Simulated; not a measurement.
# RuF5: from a guess to a relaxed structure, part 2 of 3

The task: take a trial cell of RuF5 to zero force and stress.

DFT PBE, scalar-relativistic, plane waves, PAW.

## 3. Rough relaxation on the coarse mesh

input.yaml reads:

```yaml
crystal:
  lattice:
    - [3.27472601, 0.0, 0.0]
    - [-1.637363, 2.83599591, 0.0]
    - [0.0, 0.0, 7.59668946]
  atoms:
    - { symbol: Ru, position: [0.0, 0.0, 0.5], spin: 1.0 }
    - { symbol: F, position: [0.5, 0.0, 0.5] }
    - { symbol: F, position: [0.0, 0.5, 0.5] }
    - { symbol: F, position: [0.5, 0.5, 0.5] }
    - { symbol: F, position: [0.0, 0.0, 0.31097976] }
    - { symbol: F, position: [0.0, 0.0, 0.68902024] }
basis:
  ecutwfc: 420
kpoints:
  mp_grid: { grid: [6, 6, 2] }
hamiltonian:
  xc: pbe
scf:
  occupations: { method: gaussian, width: 0.1 }
  lower_state_search: "off"
output:
  forces: true
  stress: true
  eigenvalues: true
  populations: true
magnetization:
  spin_polarized: true
relax:
  adjacent_minimum: "off"
  f_tol: 0.04
  max_steps: 70
  cell: { stress_tol: 0.4 }
```

Run with:

```bash
dft run input.yaml --threads 1 --pin off --max-ram 2560MiB --backend cpu --events-out ev --progress --plain --runs-dir out
```

Output:

```text
Warning: RAYON_NUM_THREADS=1 ignored (pool sized by the plan → 1); use --threads N
Engine: dft, aarch64-unknown-linux-gnu
Pseudopotentials: kind: paw
Pseudopotential: Ru, paw, valence charge 16, recommended cutoff 420 eV (normal), Ru.paw
Pseudopotential: F, paw, valence charge 7, recommended cutoff 420 eV (normal), F.paw
Functional definition: PBE
  parameter kappa = 0.804
  parameter beta = 0.06672455060314922
  exchange = pbe_x(kappa = kappa, mu = beta*pi^2/3)
  correlation = pbe_c(beta = beta)
Crystal: 6 atoms, lattice volume = 70.551 Å³
Basis set: ecut = 420 eV, 1393 PW (Γ), exchange–correlation on 48×48×108 points (8 copies of the dense FFT grid, shifted against one another)
Bands: 32, of which v1, the nominal top of the filled ones, is band 26 counted from 1 (25 counted from 0)
Symmetry: 24 space group operations
Space group: P6/mmm (ITA 191), of the structure as read, at distance tolerance 4.1e-5 Å
Magnetic group: BNS 191.233 (UNI 1463), of the structure as read, at distance tolerance 4.1e-5 Å
k-points: 14 of 72
Non-local potential: Ru, projectors of the file, l = 0: 3, l = 1: 2, l = 2: 2, l = 3: 1
Non-local potential: F, projectors of the file, l = 0: 2, l = 1: 2, l = 2: 1
PAW form: soft (Blöchl's): semilocal exchange-correlation on the pseudo side does not see the compensation charge
PAW one-centre angular grid: Ru, 590 points (default); XC on 64 Gauss nodes
PAW one-centre angular grid: F, 110 points (default); XC on 64 Gauss nodes
Initial density: superposition of atomic densities (chi_scale 0.1, normalization cell, long waves kept (reshape's long-wave potential 0.32 eV rms))
Starting moments: Σ|m| = 1 μB on 1 of 6 sites
Initial wavefunctions: pseudopotential atomic-orbital guess
Functional: x = pbe(κ = 0.804, μ = 0.2195149727645171), c = pbe(β = 0.06672455060314922)
SCF iter   1: F=—  HF=-9876.405073 eV  |F-HF|=—  |Δ(HF+E_count)|=         —  Δρ=8.07e-2 (↑8.07e-2 ↓7.18e-2)  dr2=6.91e0  dr2_m=1.38e-1  M=0.807 μB ∫|m|=0.820 μB  β_m=0.30  ethr=3.10e-3  ⟨swp⟩=7.2  Hψ=4666  notcnv=0  defer=1
preconditioner: auto → none  [metal: Δε(μ)=0.015 eV  Ē_g=20.532 eV  σ=0.100 eV  W_gap=0.09  n_scr=24 (ndim 8)  ℏωp=29.0 eV  f_vac=0.449  D(μ)=5.76/eV (n_scr^D=56)  sad-step TF]
SCF iter   2: F=—  HF=-9874.834855 eV  |F-HF|=—  |Δ(HF+E_count)|=    1.57e0  Δρ=4.84e-2 (↑4.84e-2 ↓4.22e-2)  dr2=2.33e0  dr2_m=1.23e-1  M=0.841 μB ∫|m|=0.864 μB  β_m=0.30  ethr=3.10e-3  ⟨swp⟩=2.1  Hψ=1761  notcnv=0  defer=37
SCF iter   3: F=—  HF=-9874.133470 eV  |F-HF|=—  |Δ(HF+E_count)|=   7.01e-1  Δρ=1.75e-2 (↑1.75e-2 ↓1.40e-2)  dr2=1.46e-1  dr2_m=5.66e-2  M=0.907 μB ∫|m|=0.924 μB  β_m=0.30  ethr=3.10e-3  ⟨swp⟩=3.0  Hψ=1882  notcnv=0  defer=37
SCF iter   4: F=—  HF=-9874.145140 eV  |F-HF|=—  |Δ(HF+E_count)|=   1.17e-2  Δρ=1.10e-2 (↑1.08e-2 ↓1.10e-2)  dr2=3.73e-2  dr2_m=3.85e-2  M=0.970 μB ∫|m|=0.988 μB  β_m=1.00  ethr=2.87e-4  ⟨swp⟩=2.6  Hψ=1729  notcnv=0  defer=38
SCF iter   5: F=—  HF=-9874.167079 eV  |F-HF|=—  |Δ(HF+E_count)|=   2.19e-2  Δρ=5.29e-3 (↑4.71e-3 ↓5.29e-3)  dr2=3.87e-3  dr2_m=1.29e-2  M=1.134 μB ∫|m|=1.155 μB  β_m=1.00  ethr=7.31e-5  ⟨swp⟩=2.0  Hψ=1659  notcnv=0  defer=38
SCF iter   6: F=—  HF=-9874.174968 eV  |F-HF|=—  |Δ(HF+E_count)|=   7.89e-3  Δρ=3.64e-3 (↑3.44e-3 ↓3.64e-3)  dr2=2.24e-4  dr2_m=7.98e-3  M=1.263 μB ∫|m|=1.287 μB  β_m=1.00  ethr=7.60e-6  ⟨swp⟩=2.0  Hψ=1605  notcnv=0  defer=38
SCF iter   7: F=—  HF=-9874.181177 eV  |F-HF|=—  |Δ(HF+E_count)|=   6.21e-3  Δρ=2.36e-3 (↑2.36e-3 ↓2.25e-3)  dr2=7.66e-5  dr2_m=3.40e-3  M=1.345 μB ∫|m|=1.373 μB  β_m=1.00  ethr=4.39e-7  ⟨swp⟩=2.9  Hψ=1817  notcnv=0  defer=38
SCF iter   8: F=—  HF=-9874.186536 eV  |F-HF|=—  |Δ(HF+E_count)|=   5.36e-3  Δρ=1.30e-3 (↑1.30e-3 ↓1.26e-3)  dr2=3.24e-5  dr2_m=1.04e-3  M=1.389 μB ∫|m|=1.419 μB  β_m=1.00  ethr=1.50e-7  ⟨swp⟩=3.0  Hψ=1864  notcnv=0  defer=38
SCF iter   9: F=—  HF=-9874.190817 eV  |F-HF|=—  |Δ(HF+E_count)|=   4.28e-3  Δρ=6.55e-4 (↑6.55e-4 ↓6.46e-4)  dr2=1.38e-5  dr2_m=2.69e-4  M=1.410 μB ∫|m|=1.441 μB  β_m=0.30  ethr=6.35e-8  ⟨swp⟩=3.0  Hψ=1826  notcnv=0  defer=38
Mixer restart at iter 9: flushing history
spin-set hold released at iteration 9 (site moments contracting): the magnetisation degrees of freedom join the quasi-Newton model from the next iteration; the mixer history was flushed
SCF iter  10: F=—  HF=-9874.194262 eV  |F-HF|=—  |Δ(HF+E_count)|=   3.45e-3  Δρ=7.21e-4 (↑7.21e-4 ↓7.07e-4)  dr2=2.22e-6  dr2_m=3.29e-4  M=1.419 μB ∫|m|=1.450 μB  β_m=0.65  ethr=2.71e-8  ⟨swp⟩=3.0  Hψ=1989  notcnv=0  defer=38
SCF iter  11: F=—  HF=-9874.198178 eV  |F-HF|=—  |Δ(HF+E_count)|=   3.92e-3  Δρ=4.29e-4 (↑3.72e-4 ↓4.29e-4)  dr2=2.87e-4  dr2_m=2.01e-5  M=1.436 μB ∫|m|=1.469 μB  β_m=0.59  ethr=4.36e-9  ⟨swp⟩=4.5  Hψ=2725  notcnv=0  defer=38
SCF iter  12: F=—  HF=-9874.198107 eV  |F-HF|=—  |Δ(HF+E_count)|=   7.04e-5  Δρ=2.06e-4 (↑1.45e-4 ↓2.06e-4)  dr2=3.34e-5  dr2_m=1.08e-5  M=1.437 μB ∫|m|=1.470 μB  β_m=0.57  ethr=4.36e-9  ⟨swp⟩=4.0  Hψ=2666  notcnv=0  defer=38
SCF iter  13: F=—  HF=-9874.197943 eV  |F-HF|=—  |Δ(HF+E_count)|=   1.64e-4  Δρ=9.52e-5 (↑7.10e-5 ↓9.52e-5)  dr2=4.01e-6  dr2_m=3.35e-6  M=1.437 μB ∫|m|=1.470 μB  β_m=0.60  ethr=4.36e-9  ⟨swp⟩=3.0  Hψ=1833  notcnv=0  defer=38
SCF iter  14: F=—  HF=-9874.197944 eV  |F-HF|=—  |Δ(HF+E_count)|=   5.98e-7  Δρ=2.96e-5 (↑2.96e-5 ↓2.66e-5)  dr2=2.48e-7  dr2_m=4.47e-7  M=1.437 μB ∫|m|=1.470 μB  β_m=0.56  ethr=4.36e-9  ⟨swp⟩=2.0  Hψ=1393  notcnv=0  defer=38
SCF iter  15: F=-9874.197944 eV  HF=-9874.197944 eV  |F-HF|=6.93e-10  |Δ(HF+E_count)|=   9.87e-8  Δρ=1.84e-6 (↑1.80e-6 ↓1.84e-6)  dr2=1.16e-9  dr2_m=1.52e-9  M=1.437 μB ∫|m|=1.470 μB  ethr=1.96e-10  ⟨swp⟩=12.2  Hψ=4653  notcnv=0
SCF 1 converged in 15 iterations: F = -9874.197944 eV  dr2 = 1.16e-9
relax step   1: F+E_penalty+E_count = -9874.19794403 eV  Δ(F+E_penalty+E_count) = +0.000e0 eV  max|allowed force component| = 4.518e1 eV/Å  Δτ_max = 0.0000 Å  P = +285.602 GPa  Ω = 70.551 Å³  (15 SCF iters, dr2 threshold 1.00e-7 eV, accepted)
[... from here on, the SCF cycles and remarks between the steps are left out ...]
relax step   2: F+E_penalty+E_count = -9894.85486029 eV  Δ(F+E_penalty+E_count) = -2.066e1 eV  max|allowed force component| = 1.397e1 eV/Å  Δτ_max = 0.1572 Å  P = +141.924 GPa  Ω = 79.646 Å³  energy of the carried Pulay correction = -3.441e-2 eV  (11 SCF iters, dr2 threshold 6.00e-7 eV, accepted)
relax step   3: F+E_penalty+E_count = -9902.90951020 eV  Δ(F+E_penalty+E_count) = -8.055e0 eV  max|allowed force component| = 6.078e0 eV/Å  Δτ_max = 0.0594 Å  P = +76.270 GPa  Ω = 89.006 Å³  energy of the carried Pulay correction = -6.576e-2 eV  (12 SCF iters, dr2 threshold 6.00e-7 eV, accepted)
relax step   4: F+E_penalty+E_count = -9907.11158353 eV  Δ(F+E_penalty+E_count) = -4.202e0 eV  max|allowed force component| = 2.150e0 eV/Å  Δτ_max = 0.0630 Å  P = +32.926 GPa  Ω = 97.553 Å³  energy of the carried Pulay correction = -9.139e-2 eV  (11 SCF iters, dr2 threshold 6.00e-7 eV, accepted)
relax step   5: F+E_penalty+E_count = -9908.82770216 eV  Δ(F+E_penalty+E_count) = -1.716e0 eV  max|allowed force component| = 5.462e-1 eV/Å  Δτ_max = 0.1194 Å  P = +8.189 GPa  Ω = 100.311 Å³  energy of the carried Pulay correction = -9.913e-2 eV  (13 SCF iters, dr2 threshold 6.00e-7 eV, accepted)
relax step   6: F+E_penalty+E_count = -9909.21339032 eV  Δ(F+E_penalty+E_count) = -3.857e-1 eV  max|allowed force component| = 4.473e-1 eV/Å  Δτ_max = 0.0897 Å  P = +2.062 GPa  Ω = 98.323 Å³  energy of the carried Pulay correction = -9.358e-2 eV  (12 SCF iters, dr2 threshold 6.00e-7 eV, accepted)
relax step   7: F+E_penalty+E_count = -9909.41809929 eV  Δ(F+E_penalty+E_count) = -2.047e-1 eV  max|allowed force component| = 5.360e-1 eV/Å  Δτ_max = 0.1024 Å  P = +1.766 GPa  Ω = 93.984 Å³  energy of the carried Pulay correction = -8.101e-2 eV  (9 SCF iters, dr2 threshold 6.00e-7 eV, accepted)
relax step   8: F+E_penalty+E_count = -9909.55670181 eV  Δ(F+E_penalty+E_count) = -1.386e-1 eV  max|allowed force component| = 7.532e-1 eV/Å  Δτ_max = 0.1052 Å  P = +0.778 GPa  Ω = 89.905 Å³  energy of the carried Pulay correction = -6.858e-2 eV  (9 SCF iters, dr2 threshold 6.00e-7 eV, accepted)
relax step   9: F+E_penalty+E_count = -9909.62899283 eV  Δ(F+E_penalty+E_count) = -7.229e-2 eV  max|allowed force component| = 4.192e-1 eV/Å  Δτ_max = 0.1331 Å  P = +2.657 GPa  Ω = 84.755 Å³  energy of the carried Pulay correction = -5.199e-2 eV  (10 SCF iters, dr2 threshold 6.00e-7 eV, accepted)
relax step  10: F+E_penalty+E_count = -9909.63110743 eV  Δ(F+E_penalty+E_count) = -2.115e-3 eV  max|allowed force component| = 2.100e-1 eV/Å  Δτ_max = 0.0071 Å  P = -0.715 GPa  Ω = 86.414 Å³  energy of the carried Pulay correction = -5.745e-2 eV  (10 SCF iters, dr2 threshold 6.00e-7 eV, accepted)
relax step  11: F+E_penalty+E_count = -9909.63553164 eV  Δ(F+E_penalty+E_count) = -4.424e-3 eV  max|allowed force component| = 3.639e-3 eV/Å  Δτ_max = 0.0068 Å  P = -0.019 GPa  Ω = 85.794 Å³  energy of the carried Pulay correction = -5.542e-2 eV  (7 SCF iters, dr2 threshold 6.00e-7 eV, accepted)
relax step  12: F+E_penalty+E_count = -9911.67576678 eV  Δ(F+E_penalty+E_count) = -2.040e0 eV  max|allowed force component| = 5.126e-2 eV/Å  Δτ_max = 0.0000 Å  P = +24.024 GPa  Ω = 85.794 Å³  stress off target by 3.42e1 GPa  SCF on the basis re-selected at this cell (its energy is not comparable with the rows above)  (13 SCF iters)
relax step  13: F+E_penalty+E_count = -9912.49267773 eV  Δ(F+E_penalty+E_count) = -8.169e-1 eV  max|allowed force component| = 1.944e-1 eV/Å  Δτ_max = 0.0191 Å  P = +13.511 GPa  Ω = 91.858 Å³  energy of the carried Pulay correction = -3.735e-2 eV  (11 SCF iters, dr2 threshold 6.00e-7 eV, accepted)
relax step  14: F+E_penalty+E_count = -9912.95392879 eV  Δ(F+E_penalty+E_count) = -4.613e-1 eV  max|allowed force component| = 1.881e-1 eV/Å  Δτ_max = 0.0105 Å  P = +3.016 GPa  Ω = 98.449 Å³  energy of the carried Pulay correction = -1.013e-1 eV  (11 SCF iters, dr2 threshold 6.00e-7 eV, accepted)
relax step  15: F+E_penalty+E_count = -9912.94607734 eV  Δ(F+E_penalty+E_count) = +7.851e-3 eV  max|allowed force component| = 6.498e-2 eV/Å  Δτ_max = 0.0686 Å  P = -0.098 GPa  Ω = 103.208 Å³  energy of the carried Pulay correction = -1.452e-1 eV  (8 SCF iters, dr2 threshold 6.00e-7 eV, accepted)
relax step  16: F+E_penalty+E_count = -9912.95375311 eV  Δ(F+E_penalty+E_count) = -7.676e-3 eV  max|allowed force component| = 2.564e-2 eV/Å  Δτ_max = 0.0153 Å  P = +0.041 GPa  Ω = 102.569 Å³  energy of the carried Pulay correction = -1.395e-1 eV  (7 SCF iters, dr2 threshold 2.64e-7 eV, accepted)
relax step  17: F+E_penalty+E_count = -9913.19092027 eV  Δ(F+E_penalty+E_count) = -2.372e-1 eV  max|allowed force component| = 3.786e-2 eV/Å  Δτ_max = 0.0000 Å  P = +2.788 GPa  Ω = 102.569 Å³  stress off target by 3.43e0 GPa  SCF on the basis re-selected at this cell (its energy is not comparable with the rows above)  (9 SCF iters)
relax step  18: F+E_penalty+E_count = -9913.21162920 eV  Δ(F+E_penalty+E_count) = -2.071e-2 eV  max|allowed force component| = 1.628e-2 eV/Å  Δτ_max = 0.0248 Å  P = +1.222 GPa  Ω = 105.499 Å³  energy of the carried Pulay correction = -1.257e-2 eV  (8 SCF iters, dr2 threshold 6.00e-7 eV, accepted)
relax step  19: F+E_penalty+E_count = -9913.19878374 eV  Δ(F+E_penalty+E_count) = +1.285e-2 eV  max|allowed force component| = 4.460e-1 eV/Å  Δτ_max = 0.0153 Å  P = -0.751 GPa  Ω = 108.529 Å³  energy of the carried Pulay correction = -2.936e-2 eV  (9 SCF iters, dr2 threshold 6.00e-7 eV, accepted)
relax step  20: F+E_penalty+E_count = -9913.19262808 eV  Δ(F+E_penalty+E_count) = +6.156e-3 eV  max|allowed force component| = 2.300e-1 eV/Å  Δτ_max = 0.0416 Å  P = -0.047 GPa  Ω = 110.072 Å³  energy of the carried Pulay correction = -3.955e-2 eV  (8 SCF iters, dr2 threshold 6.00e-7 eV, accepted)
relax step  21: F+E_penalty+E_count = -9913.20233709 eV  Δ(F+E_penalty+E_count) = -9.709e-3 eV  max|allowed force component| = 4.209e-4 eV/Å  Δτ_max = 0.0148 Å  P = -0.045 GPa  Ω = 109.117 Å³  energy of the carried Pulay correction = -3.314e-2 eV  (7 SCF iters, dr2 threshold 6.00e-7 eV, accepted)
relax step  22: F+E_penalty+E_count = -9913.23977330 eV  Δ(F+E_penalty+E_count) = -3.744e-2 eV  max|allowed force component| = 5.809e-3 eV/Å  Δτ_max = 0.0000 Å  P = +0.138 GPa  Ω = 109.117 Å³  stress off target by 4.63e-1 GPa  SCF on the basis re-selected at this cell (its energy is not comparable with the rows above)  (8 SCF iters)
relax step  23: F+E_penalty+E_count = -9913.23819401 eV  Δ(F+E_penalty+E_count) = +1.579e-3 eV  max|allowed force component| = 2.096e-3 eV/Å  Δτ_max = 0.0180 Å  P = +0.080 GPa  Ω = 110.051 Å³  energy of the carried Pulay correction = -3.546e-3 eV  (7 SCF iters, dr2 threshold 5.36e-7 eV, accepted)
relax step  24: F+E_penalty+E_count = -9913.24136454 eV  Δ(F+E_penalty+E_count) = -3.171e-3 eV  max|allowed force component| = 2.625e-3 eV/Å  Δτ_max = 0.0000 Å  P = +0.101 GPa  Ω = 110.051 Å³  stress off target by 3.20e-1 GPa  SCF on the basis re-selected at this cell (its energy is not comparable with the rows above)  (6 SCF iters)
basis re-selected at this cell: Δ(F+E_penalty+E_count) = -3.171e-3 eV, ΔP = +0.021 GPa vs the last step (what re-selecting the basis moved, of the pressure what is left beyond the Pulay correction that the steps carried, after the strain that the cell walked since its last selection, with what the two solves' SCF thresholds leave and, on support functions, any second-order correction that the steps lacked; it is no measure of the basis error at this ecutwfc). This SCF's stress stands 3.20e-1 GPa from its target on what of the cell is left free (relax.cell.stress_tol is 4.00e-1 GPa) and its largest allowed force component is 2.63e-3 eV/Å (relax.f_tol is 4.00e-2 eV/Å): within both
SCF converged after 6 iterations
Magnetization: 3.2851 μB (27.1426 up, 23.8574 down)
Absolute magnetization: 3.3218 μB (∫|ρ↑−ρ↓|, with the PAW one-centre terms)
Spin contamination: 0.0206 ħ² per cell (⟨S²⟩ above its minimum at these occupations)
Per-site moments (μB) at R_I (Å): [(1.5413991346901046, 0.7568623969103795), (0.166691272846389, 0.9063643449734342), (0.16669127284638932, 0.9063643449734342), (0.1666912728463891, 0.9063643449734342), (0.2399995205906446, 0.7568623969103798), (0.2399995205906446, 0.7568623969103795)]
Free energy (F): -9913.241365 eV
Harris-Foulkes:  -9913.241365 eV  (|F-HF|=6.82e-10)
Internal energy: -9913.227219 eV  (E = F + TS)
E sigma→0 (E₀):  -9913.234292 eV
Entropy (-TS):   -0.014146 eV (-2.358 meV/atom)
Fermi energy:    -0.232539 eV
--- Per-component energies (eV) ---
  E_band       = -752.745472
  E_kinetic    = 1524.317859
  E_local      = -8609.564148  (includes V_loc(G=0)·N_el)
  E_nonlocal   = 711.227425
  E_hartree    = 3453.083680
  E_xc         = -580.343579
  E_vxc        = -738.297454  (∫ρ·V_xc dr)
  E_paw        = -4459.703399  (= ΣΔE_a)
  E_vpaw       = -546.605745  (= ΣTr[D̂ρ^β])
  E_aug_tail   = 0.009982  (compensation charges beyond the density's cutoff)
  E_ewald      = -1952.255041
  E_smearing   = -0.014146  (= −TS)
  E_closure    = 0.000000  (closes the sum)
  Σ components = -9913.241365   (vs F -9913.241365, Δ=0.00e0)
--- Forces (eV/Å), atoms counted from 1 ---
  atom   1  Ru    -0.00000000     0.00000000     0.00000000
  atom   2  F      0.00000000     0.00000000     0.00000000
  atom   3  F      0.00000000     0.00000000     0.00000000
  atom   4  F     -0.00000000     0.00000000     0.00000000
  atom   5  F     -0.00000000    -0.00000000    -0.00262547
  atom   6  F      0.00000000     0.00000000     0.00262547
  max |Σ_I F_I| component: 8.67e-19 eV/Å
--- Stress (GPa, compression-positive) ---
       -0.007952      -0.000000      -0.000000
       -0.000000      -0.007952      -0.000000
       -0.000000      -0.000000       0.319729
  P = ⅓ Tr σ = 0.1013 GPa (1.013 kbar)
--- Band table (eV; the first three rows and the last of 28) ---
  k-point 0 ↑: bands = ["-75.5040", "-45.5863", "-45.3529", "-45.3529", "-23.2000", "-22.7659", "-22.1885", "-21.4280", "-21.4280", "-6.5717", "-5.7764", "-5.5723", "-5.5723", "-5.1372", "-5.1372", "-4.0876", "-3.3052", "-3.3052", "-3.2521", "-2.4365", "-2.4365", "-2.3698", "-2.2758", "-2.2758", "-0.9785", "-0.9785", "-0.5618", "-0.5618", "1.1078", "6.3615", "10.1230", "10.5247"]
[... 3 lines left out ...]
--- Relaxed structure (20 steps of the walk, 20 accepted, 4 SCFs on fresh bases) ---
  F+E_penalty+E_count = -9913.24136454 eV   max|allowed force component| = 2.625e-3 eV/Å   (the final SCF, on the basis selected at the relaxed cell)
  cell:  # Å, volume = 110.0505 Å³
    - [4.39449379381059, -3.873854485097684e-9, 1.0887788071336877e-32]
    - [-2.1972468935504392, 3.8057432641499527, -5.6229787903090874e-33]
    - [2.3605069626559244e-32, -1.4356677112715919e-33, 6.580271916348814]
  atoms:
    - { symbol: Ru, position: [-1.2962971605211408e-32, 4.907570318768839e-35, 0.5] }
    - { symbol: F, position: [0.5, 1.0339757675774702e-25, 0.5] }
    - { symbol: F, position: [5.551115123125783e-17, 0.5, 0.5] }
    - { symbol: F, position: [0.5, 0.49999999999999994, 0.5] }
    - { symbol: F, position: [1.7041851080945956e-32, -7.635473897959407e-34, 0.22116381279847877] }
    - { symbol: F, position: [1.5411874958407123e-32, 5.246238450540197e-34, 0.7788361872015211] }
--- Löwdin populations: 6 sites ---
  site symbol       q [e]    m [muB]
     0     Ru     14.1331     2.1095
     1      F      7.3533     0.1814
     2      F      7.3533     0.1814
     3      F      7.3533     0.1814
     4      F      7.3029     0.2869
     5      F      7.3029     0.2869
  spilling = 0.003941 (of n_electrons = 51.000000)
```

It took 2.5 min on 1 thread of Arm Neoverse V1, shared host; peak memory 0.4 GiB.

Relaxation path:

```
step  E - E(step 1) (eV/cell)  largest force component (eV/Å)  pressure (GPa)  volume (Å³)
   1                   0.0000                         45.1773          285.60        70.55
   2                 -20.6569                         13.9719          141.92        79.65
   3                 -28.7116                          6.0777           76.27        89.01
   4                 -32.9136                          2.1505           32.93        97.55
   5                 -34.6298                          0.5462            8.19       100.31
   6                 -35.0154                          0.4473            2.06        98.32
   7                 -35.2202                          0.5360            1.77        93.98
   8                 -35.3588                          0.7532            0.78        89.90
   9                 -35.4310                          0.4192            2.66        84.76
  10                 -35.4332                          0.2100           -0.71        86.41
  11                 -35.4376                          0.0036           -0.02        85.79
  12                 -37.4778                          0.0513           24.02        85.79
  13                 -38.2947                          0.1944           13.51        91.86
  14                 -38.7560                          0.1881            3.02        98.45
  15                 -38.7481                          0.0650           -0.10       103.21
  16                 -38.7558                          0.0256            0.04       102.57
  17                 -38.9930                          0.0379            2.79       102.57
  18                 -39.0137                          0.0163            1.22       105.50
  19                 -39.0008                          0.4460           -0.75       108.53
  20                 -38.9947                          0.2300           -0.05       110.07
  21                 -39.0044                          0.0004           -0.04       109.12
  22                 -39.0418                          0.0058            0.14       109.12
  23                 -39.0403                          0.0021            0.08       110.05
  24                 -39.0434                          0.0026            0.10       110.05
```

Step 1 is the start. Steps 12, 17, 22, 24 each repeat the geometry before them on a plane-wave basis chosen anew, so the energy can jump there without any move. The walk judges its steps with a correction for the finite basis (Pulay term) that this column leaves out, so accepted steps can climb here and lower ones be refused.

|  | before | after | change |
| --- | --- | --- | --- |
| a (Å) | 3.275 | 4.394 | +34.2 % |
| b (Å) | 3.275 | 4.394 | +34.2 % |
| c (Å) | 7.597 | 6.580 | -13.4 % |
| volume (Å³/atom) | 11.76 | 18.34 | +56.0 % |
| shortest distance (Å) | 1.436 | 1.835 | +27.8 % |
| space group (0.01 Å) | P6/mmm | P6/mmm | same |

The end holds layers, chains or molecules that no bond joins, and this functional has no dispersion term, so the space between them comes out too large.

Forces and stress were held to the start's 24 operations: a distortion of lower symmetry was not tested.

Per atom:

| atom | moment in the atom's sphere (μB) | Löwdin electrons |
| --- | --- | --- |
| Ru1 | 1.54 | 14.13 |
| F2 | 0.17 | 7.35 |
| F3 | 0.17 | 7.35 |
| F4 | 0.17 | 7.35 |
| F5 | 0.24 | 7.30 |
| F6 | 0.24 | 7.30 |

The Löwdin counts miss 0.20 of the 51 electrons, which the atomic orbitals do not span, so they are no charges.

(Part 2 of 3 ends here.)
